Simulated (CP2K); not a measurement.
**UBLYP-D2/DZVP-MOLOPT-PBE0-GTH (core potential, ngrids 4) run of doublet AlH2BrO+**

Aim: a single-point energy of doublet AlH2BrO+. 

Program for the calculation: CP2K 2026.2.

2 further runs of the same task are left out: 2 set aside as unsound or not needed.

### Step 1. The structure to begin with

AlH2BrO+: 5 atoms, total charge +1, spin state doublet. As SMILES of the parent species, `[OH][AlH][Br]`. The shape comes from GFN2-xTB, which is rough for such elements, and wasn't checked as a minimum. This is one conformer, not always the lowest. That shape belongs to the parent species and isn't relaxed for this state.

Bond lengths: O1–Al2 1.635 Å, Al2–Br3 2.249 Å, O1–H4 0.947 Å, Al2–H5 1.505 Å. Angles: O1–Al2–Br3 123.2°, O1–Al2–H5 118.5°, Br3–Al2–H5 118.2°, Al2–O1–H4 177.9°.

### Step 2. The energy at UBLYP-D2/DZVP-MOLOPT-PBE0-GTH (core potential, ngrids 4)

The input, run.inp:

```
&FORCE_EVAL
  METHOD QS
  &DFT
    BASIS_SET_FILE_NAME BASIS_MOLOPT_UZH
    POTENTIAL_FILE_NAME POTENTIAL_UZH
    CHARGE 1
    MULTIPLICITY 2
    UKS T
    &QS
      METHOD GAPW
      EPS_DEFAULT 1.0E-10
    &END
    &MGRID
      CUTOFF 250
      REL_CUTOFF 40
      NGRIDS 4
    &END
    &POISSON
      PERIODIC NONE
      POISSON_SOLVER WAVELET
    &END
    # SCF settings
    &SCF
      SCF_GUESS ATOMIC
      EPS_SCF 1.0E-06
      MAX_SCF 50
      &OT ON
        MINIMIZER DIIS
        PRECONDITIONER FULL_ALL
      &END
      &OUTER_SCF
        EPS_SCF 1.0E-06
        MAX_SCF 5
      &END
    &END
    # exchange and correlation
    &XC
      &XC_FUNCTIONAL
        &GGA_X_B88
        &END
        &GGA_C_LYP
        &END
      &END
      &VDW_POTENTIAL
        POTENTIAL_TYPE PAIR_POTENTIAL
        &PAIR_POTENTIAL
          TYPE DFTD2
          REFERENCE_FUNCTIONAL BLYP
          R_CUTOFF 15
        &END
      &END
    &END
    # extra output
    &PRINT
      &MOMENTS
        PERIODIC F
        REFERENCE COM
        MAX_MOMENT 1
      &END
      &MO_CUBES
        NLUMO 5
        NHOMO -1
        WRITE_CUBE F
      &END
      &HIRSHFELD OFF
      &END
    &END
  &END
  # structure
  &SUBSYS
    &CELL
      ABC [angstrom] 11 11 11
      PERIODIC NONE
    &END
    &COORD
      O      4.320020     4.827925     5.153390
      Al     5.731690     5.410455     5.736720
      Br     7.510670     4.110245     6.184490
      H      3.489330     4.522845     4.815510
      H      5.850390     6.889755     5.987340
    &END
    &KIND O
      BASIS_SET DZVP-MOLOPT-PBE0-GTH-q6
      POTENTIAL GTH-PBE-q6
    &END
    &KIND Al
      BASIS_SET DZVP-MOLOPT-PBE0-GTH-q3
      POTENTIAL GTH-PBE-q3
    &END
    &KIND Br
      BASIS_SET DZVP-MOLOPT-PBE0-GTH-q7
      POTENTIAL GTH-PBE-q7
    &END
    &KIND H
      BASIS_SET DZVP-MOLOPT-PBE0-GTH-q1
      POTENTIAL GTH-PBE-q1
    &END
  &END
&END

&GLOBAL
  PROJECT_NAME run
  RUN_TYPE ENERGY
  PRINT_LEVEL MEDIUM
&END
```

Launch:

```sh
$ OMP_NUM_THREADS=1 cp2k.psmp run.inp > run.out
```

Log:

```text
CP2K| version string:                                       CP2K version 2026.2
[...]
 GLOBAL| Method name                                                        CP2K
[...]
 GLOBAL| Run type                                                         ENERGY
[...]
 DFT| Spin unrestricted (spin-polarized) Kohn-Sham calculation               UKS
 DFT| Multiplicity                                                             2
[...]
 DFT| Charge                                                                   1
[...]
 FUNCTIONAL| GGA_X_B88:
[...]
 FUNCTIONAL| GGA_C_LYP:
[...]
 QS| Method:                                                                GAPW
[...]
 QS| Density cutoff [a.u.]:                                                125.0
[...]
 QS| Relative density cutoff [a.u.]:                                        20.0
[...]
                             - Atoms:                                          5
[...]
                             - Spherical basis functions:                     49
[...]
 Number of electrons:                                                          9
[...]
     1 OT DIIS     0.15E+00    3.2     0.14747382       -30.6291779146 -3.06E+01
[...]
    16 OT DIIS     0.15E+00    2.8     0.00000067       -32.3212267163  3.75E-08
  *** SCF run converged in    16 steps ***
[...]
  Overlap energy of the core charge distribution:               0.00000006955723
  Self energy of the core charge distribution:                -77.61703645810222
  Core Hamiltonian energy:                                     20.27323009173974
  Hartree energy:                                              35.18992734415532
  Exchange-correlation energy:                                 -7.16853430293234
  Dispersion energy:                                           -0.00254595465168
[...]
                     Mulliken Population Analysis
 #  Atom  Element  Kind  Atomic population (alpha,beta) Net charge  Spin moment
       1     O        1         3.339679     2.983169    -0.322848     0.356510
       2     Al       2         1.035536     1.038395     0.926069    -0.002860
       3     Br       3         3.689887     3.095417     0.214696     0.594470
       4     H        4         0.387550     0.394113     0.218338    -0.006563
       5     H        4         0.547349     0.488906    -0.036254     0.058443
 # Total charge and spin        9.000000     8.000000     1.000000     1.000000
[...]
  Dipole moment [Debye]
    X= -0.3805651E+01 Y=  0.1280833E+01 Z= -0.1172794E+01  Total=      4.1831761
[...]
 HOMO - LUMO gap [eV] :   -0.209232
 ENERGY| Total FORCE_EVAL ( QS ) energy [hartree]            -32.321226716319210
[...]
```

Wall time 3.1 min (1 thread of Arm Neoverse N1, shared host); peak memory 0.76 GiB.

### Step 3. What came out

At UBLYP-D2/DZVP-MOLOPT-PBE0-GTH (core potential, ngrids 4):

```
                          quantity         value
                      total energy  -32.32123 Eh
HOMO energy (highest over α and β)     -13.32 eV
                 dispersion energy  -6.68 kJ/mol
                              ⟨S²⟩         0.753
```

The run may have ended on a state above the lowest.
